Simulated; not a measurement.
# C6H12O4Zn2: the cost of one run

Method: DFT PBE, Gaussian basis def2-tzvp.

## 1. The system as given

Bond lengths (14 of 20 bonds, heavy atoms first): C1–O2 1.265 Å, C1–O3 1.265 Å, C1–C4 1.510 Å, C8–O9 1.265 Å, C8–O10 1.265 Å, C8–C11 1.510 Å, Zn15–C16 1.940 Å, Zn20–C21 1.940 Å, C4–H5 1.090 Å, C4–H6 1.090 Å, C4–H7 1.090 Å, C11–H12 1.090 Å, C11–H13 1.090 Å, C11–H14 1.090 Å. Angles (14 of 30 angles, heavy atoms first): O2–C1–O3 124.0°, O2–C1–C4 118.0°, O3–C1–C4 118.0°, O9–C8–O10 124.0°, O9–C8–C11 118.0°, O10–C8–C11 118.0°, C1–C4–H5 109.5°, C1–C4–H6 109.5°, C1–C4–H7 109.5°, C8–C11–H12 109.5°, C8–C11–H13 109.5°, C8–C11–H14 109.5°, Zn15–C16–H17 109.5°, Zn15–C16–H18 109.5°.

Coordinates:

```xyz
24

C     0.0000    2.5500    0.0000
O     1.1169    1.9561    0.0000
O    -1.1169    1.9561    0.0000
C     0.0000    4.0600    0.0000
H     0.9621    4.4238   -0.3608
H    -0.7935    4.4238   -0.6528
H    -0.1686    4.4238    1.0136
C     0.0000   -2.5500    0.0000
O     1.1169   -1.9561    0.0000
O    -1.1169   -1.9561    0.0000
C     0.0000   -4.0600    0.0000
H    -0.9621   -4.4238    0.3608
H     0.1686   -4.4238   -1.0135
H     0.7935   -4.4238    0.6528
Zn    2.3500    0.0000    0.0000
C     4.2900    0.0000    0.0000
H     4.6539   -0.8713    0.5446
H     4.6539   -0.0360   -1.0269
H     4.6539    0.9073    0.4823
Zn   -2.3500    0.0000    0.0000
C    -4.2900    0.0000    0.0000
H    -4.6539    0.8713   -0.5446
H    -4.6539   -0.9073   -0.4823
H    -4.6539    0.0360    1.0269
```

## 2. Relaxing the atoms: C6H12O4Zn2

The input, input.yaml:

```yaml
relax:
  f_tol: 0.001
  max_steps: 200
crystal:
  periodic: [false, false, false]
  atoms:
    - { symbol: C, position_ang: [0.0, 2.55, 0.0] }
    - { symbol: O, position_ang: [1.11693, 1.95612, 0.0] }
    - { symbol: O, position_ang: [-1.11693, 1.95612, 0.0] }
    - { symbol: C, position_ang: [0.0, 4.06, 0.0] }
    - { symbol: H, position_ang: [0.96206, 4.42385, -0.36077] }
    - { symbol: H, position_ang: [-0.79347, 4.42385, -0.65278] }
    - { symbol: H, position_ang: [-0.16858, 4.42385, 1.01356] }
    - { symbol: C, position_ang: [0.0, -2.55, 0.0] }
    - { symbol: O, position_ang: [1.11693, -1.95612, 0.0] }
    - { symbol: O, position_ang: [-1.11693, -1.95612, 0.0] }
    - { symbol: C, position_ang: [0.0, -4.06, 0.0] }
    - { symbol: H, position_ang: [-0.96206, -4.42385, 0.36077] }
    - { symbol: H, position_ang: [0.1686, -4.42385, -1.01355] }
    - { symbol: H, position_ang: [0.79346, -4.42385, 0.65279] }
    - { symbol: Zn, position_ang: [2.35, 0.0, 0.0] }
    - { symbol: C, position_ang: [4.29, 0.0, 0.0] }
    - { symbol: H, position_ang: [4.65385, -0.8713, 0.54456] }
    - { symbol: H, position_ang: [4.65385, -0.03595, -1.02685] }
    - { symbol: H, position_ang: [4.65385, 0.90725, 0.4823] }
    - { symbol: Zn, position_ang: [-2.35, 0.0, 0.0] }
    - { symbol: C, position_ang: [-4.29, 0.0, 0.0] }
    - { symbol: H, position_ang: [-4.65385, 0.8713, -0.54456] }
    - { symbol: H, position_ang: [-4.65385, -0.90726, -0.48228] }
    - { symbol: H, position_ang: [-4.65385, 0.03597, 1.02685] }
basis:
  gaussian: { orbitals: def2-tzvp }
hamiltonian:
  xc: pbe
```

The run is started by

```
> dft run input.yaml --threads 6 --pin off --max-ram 10240MiB --backend cpu --events-out ev --progress --plain --runs-dir out
```

Q: Estimate wall time and peak memory on 6 threads of Intel Xeon at 2.50GHz (Skylake/Cascade Lake), shared host.

About 23 min, with a peak of 1.6 GiB.
